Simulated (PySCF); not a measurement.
# C₇H₉NO: runs on many settings, part 2 of 2

PySCF 2.14.0. Atoms count from 0.

**5. NMR shieldings: PBE0/6-31G**

What the job is given:

```
{"job": {"kind": "nmr", "xc": "PBE0", "basis": "6-31G", "pop": true, "scf": {"damp": 0.9, "max_cycle": 88}}, "charge": 0, "multiplicity": 1}
C     -5.232817     2.046997    -2.472197
C     -4.368140     0.375371    -0.800670
C     -6.030444    -1.156015     0.907198
C     -1.744134    -0.076999    -0.542194
C      0.495800    -0.450861    -0.327099
C      3.117045    -1.112409     0.030170
O      3.798849    -2.884321     1.318787
N      4.717761     0.447138    -1.231384
C      7.417469     0.102810    -1.184452
H     -7.225893     2.394677    -2.689277
H     -3.979168     3.109409    -3.672210
H     -8.010323    -0.722615     0.572422
H     -5.710992    -3.164833     0.587671
H     -5.574827    -0.758790     2.875410
H      4.004345     1.880318    -2.262479
H      7.803596    -1.529859     0.008632
H      8.358345     1.763173    -0.397856
H      8.146970    -0.251253    -3.083297
```

Method: GIAO PBE0/6-31G NMR shielding, non-relativistic, gas phase.

Standard output:

```text
damping 0.90 in the first 6 cycles
final grid: 149008 points
cycle   1  E = -395.4314253802  dE =  1.310e+00  |g| = 2.140e+00  |ddm| = 3.264e+00
cycle   2  E = -395.2542217535  dE =  1.772e-01  |g| = 2.257e+00  |ddm| = 3.319e+00
cycle   3  E = -396.0795156420  dE = -8.253e-01  |g| = 1.939e+00  |ddm| = 3.414e+00
cycle   4  E = -396.1908541262  dE = -1.113e-01  |g| = 1.845e+00  |ddm| = 3.353e+00
cycle   5  E = -396.1029867667  dE =  8.787e-02  |g| = 1.940e+00  |ddm| = 3.329e+00
cycle   6  E = -331.4480979260  dE =  6.465e+01  |g| = 6.307e+00  |ddm| = 6.884e+00
cycle   7  E = -266.3032481481  dE =  6.514e+01  |g| = 6.457e+00  |ddm| = 1.988e+01
cycle   8  E = -337.1093802815  dE = -7.081e+01  |g| = 5.329e+00  |ddm| = 2.168e+01
cycle   9  E = -334.8180168151  dE =  2.291e+00  |g| = 6.065e+00  |ddm| = 1.264e+01
cycle  10  E = -366.0340784126  dE = -3.122e+01  |g| = 5.227e+00  |ddm| = 5.083e+00
[... 68 cycles left out ...]
cycle  79  E = -398.3841802432  dE = -7.376e-01  |g| = 7.159e-01  |ddm| = 1.794e+00
cycle  80  E = -398.4113937729  dE = -2.721e-02  |g| = 6.326e-01  |ddm| = 2.946e-01
cycle  81  E = -398.4353097970  dE = -2.392e-02  |g| = 5.895e-01  |ddm| = 1.470e-01
cycle  82  E = -398.4586509926  dE = -2.334e-02  |g| = 5.528e-01  |ddm| = 6.398e-01
cycle  83  E = -398.3604135618  dE =  9.824e-02  |g| = 7.126e-01  |ddm| = 7.008e-01
cycle  84  E = -398.4790075502  dE = -1.186e-01  |g| = 5.208e-01  |ddm| = 5.910e-01
cycle  85  E = -398.0156184445  dE =  4.634e-01  |g| = 1.468e+00  |ddm| = 1.185e+00
cycle  86  E = -398.1249287625  dE = -1.093e-01  |g| = 1.140e+00  |ddm| = 1.410e+00
cycle  87  E = -397.8205194067  dE =  3.044e-01  |g| = 1.491e+00  |ddm| = 1.444e+00
cycle  88  E = -397.0877963986  dE =  7.327e-01  |g| = 2.018e+00  |ddm| = 1.907e+00
SCF not converged, last energy = -397.0877963986
```

Wall time 20 s (1 thread of Arm Neoverse V2, shared host); peak memory 0.54 GiB.

Why it failed: All coordinates were scaled by 1.89, as when Å and bohr are mixed up; on that geometry the gradient is still 2.0e+00 after 88 cycles. Cure: restore the coordinates. Numbers printed on the way are no properties of the molecule.

**6. TDDFT and polarisability: BP86/def2-SVP**

What the job is given:

```
{"job": {"kind": "uv", "xc": "BP86", "basis": "def2-SVP", "nstates": 1, "ntriplets": 5, "tda": false}, "charge": 0, "multiplicity": 1}
C     -2.768686     1.083067    -1.308041
C     -2.311185     0.198609    -0.423635
C     -3.190711    -0.611648     0.479999
C     -0.922822    -0.040740    -0.286875
C      0.262328    -0.238551    -0.173068
C      1.649230    -0.588576     0.015963
O      2.009973    -1.526096     0.697771
N      2.496170     0.236581    -0.651526
C      3.924587     0.054397    -0.626694
H     -3.823224     1.267025    -1.422898
H     -2.105380     1.645190    -1.942968
H     -4.238266    -0.382336     0.302869
H     -3.021689    -1.674515     0.310937
H     -2.949644    -0.401476     1.521381
H      2.118701     0.994877    -1.197079
H      4.128887    -0.809449     0.004567
H      4.422405     0.932896    -0.210506
H      4.310566    -0.132938    -1.631374
```

Method: TDDFT BP86/def2-SVP, vertical, gas phase, core orbitals frozen in the response.

Standard output:

```text
coarse grid: 15336 points
cycle   1  E = -401.4640260004  dE =  1.193e+00  |g| = 9.935e-01  |ddm| = 4.899e+00
cycle   2  E = -399.3883952378  dE =  2.076e+00  |g| = 2.952e+00  |ddm| = 5.826e+00
cycle   3  E = -401.5820360550  dE = -2.194e+00  |g| = 6.058e-01  |ddm| = 5.356e+00
cycle   4  E = -401.6570500563  dE = -7.501e-02  |g| = 3.325e-01  |ddm| = 9.720e-01
cycle   5  E = -401.6650434487  dE = -7.993e-03  |g| = 2.796e-01  |ddm| = 4.871e-01
cycle   6  E = -401.6846813362  dE = -1.964e-02  |g| = 5.528e-02  |ddm| = 2.690e-01
cycle   7  E = -401.6853901779  dE = -7.088e-04  |g| = 1.997e-02  |ddm| = 6.177e-02
cycle   8  E = -401.6854836449  dE = -9.347e-05  |g| = 5.778e-03  |ddm| = 2.217e-02
cycle   9  E = -401.6854898646  dE = -6.220e-06  |g| = 3.066e-03  |ddm| = 8.556e-03
final grid: 149008 points
cycle  10  E = -401.7698221118  dE = -1.983e-05  |g| = 1.337e-02  |ddm| = 5.365e-02
cycle  11  E = -401.7695034293  dE =  3.187e-04  |g| = 3.795e-02  |ddm| = 5.607e-02
cycle  12  E = -401.7698592054  dE = -3.558e-04  |g| = 5.104e-03  |ddm| = 4.713e-02
cycle  13  E = -401.7698651538  dE = -5.948e-06  |g| = 1.386e-03  |ddm| = 6.047e-03
cycle  14  E = -401.7698656283  dE = -4.745e-07  |g| = 3.947e-04  |ddm| = 1.726e-03
cycle  15  E = -401.7698656671  dE = -3.881e-08  |g| = 1.015e-04  |ddm| = 6.017e-04
cycle  16  E = -401.7698656688  dE = -1.622e-09  |g| = 6.274e-05  |ddm| = 1.412e-04
cycle  17  E = -401.7698656697  dE = -9.134e-10  |g| = 2.006e-05  |ddm| = 7.079e-05
converged SCF energy = -401.7698656697

Static polarisability (au): isotropic 94.554, principal 47.845 84.769 151.048

Singlet excitations
state   eV       nm        f      main configurations
  1   3.6544    339.3   0.00102   H->L 0.98

Triplet excitations (Tamm-Dancoff, eV): 3.2199 3.4319 3.5846 4.5690 5.0924
```

Run time: 25 s. Hardware: 1 thread of Arm Neoverse V2, shared host; peak memory 0.6 GiB.

This run: HOMO -5.79 eV, LUMO -2.23 eV; lowest singlet 3.65 eV.

**7. Side by side: NMR shifts**

Shifts (ppm) of some atoms, chosen among heavy atoms and hydrogens apart, with basis size and wall time:

```tsv
run	C5	C0	C4	C3	H9	H14	O6	functions	time
PBE0/pcSseg-1	154.7	134.2	92.7	90.6	5.82	4.86	416.3	198	26 s
BLYP/def2-SVPD	141.6	117.5	83.6	80.2	5.66	5.21	372.0	255	74 s
```

**8. Side by side: electronic excitations**

Excitations and ground-state properties, with basis size and wall time:

```tsv
run	lowest singlet (eV)	brightest (eV)	f	gap (eV)	α (Å³)	μ (D)	functions	time
PBE0/def2-SVPD	4.49	5.07	0.412	5.67	15.45	3.88	255	45 s
BP86/def2-SVP	3.65	3.65	0.001	3.56	14.01	3.47	171	25 s
```

**9. What came out**

This closing draws on all 2 parts.

| quantity | value |
| --- | --- |
| 13C shifts against TMS (PBE0/pcSseg-1) | 154.7, 134.4, 134.2, 92.7, 90.6, 26.4, 26.0 ppm |
| 1H shifts against TMS (PBE0/pcSseg-1, means over atoms taken as alike) | 5.82, 5.78, 4.86, 3.17, 2.08 ppm |
| 17O shifts against H2O (PBE0/pcSseg-1) | 416.3 ppm |
| 15N shifts against NH3 (PBE0/pcSseg-1) | 130.2 ppm |
| lowest singlet (PBE0/def2-SVPD) | 4.49 eV (276 nm), f = 0.002 |
| brightest single state of those computed | state 2, 5.07 eV, f = 0.412 |
| lowest triplet | 3.23 eV |
| range of the shift of O6 | 372.0 to 416.3 ppm |
| range of the lowest singlet | 3.65 to 4.49 eV |
| property runs in this session | 5, of which 1 failed and 0 gave unsound results |

What this shows: Single values in the summary come from the first run of each kind that ended normally (PBE0/pcSseg-1; PBE0/def2-SVPD), which need not be the best level. The most deshielded carbon is C5 (amide carbonyl carbon), at 154.7 ppm: it is a carbonyl in resonance with an O or N lone pair, the region of acids, esters and amides. At PBE0/pcSseg-1: Shielding is most anisotropic at O6 (span 764 ppm, paramagnetic term -484 ppm). The first singlet state (HOMO−2→LUMO 0.59, HOMO−1→LUMO 0.32) lies at 4.49 eV and is weak; of the 6 states computed, the strongest absorption comes from state 2 at 5.07 eV. The lowest triplet lies 1.26 eV below the lowest singlet (triplets in Tamm-Dancoff, singlets in full TDDFT). Across the 2 runs the shift of O6 moves most, between 372.0 (BLYP/def2-SVPD) and 416.3 ppm (PBE0/pcSseg-1). The lowest singlet runs from 3.65 eV (BP86/def2-SVP) to 4.49 eV (PBE0/def2-SVPD), while the orbital gap spans 3.56 to 5.67 eV. The lowest state need not be the same one in every run. The runs solved for a few states only, so the brightest column depends on that window.
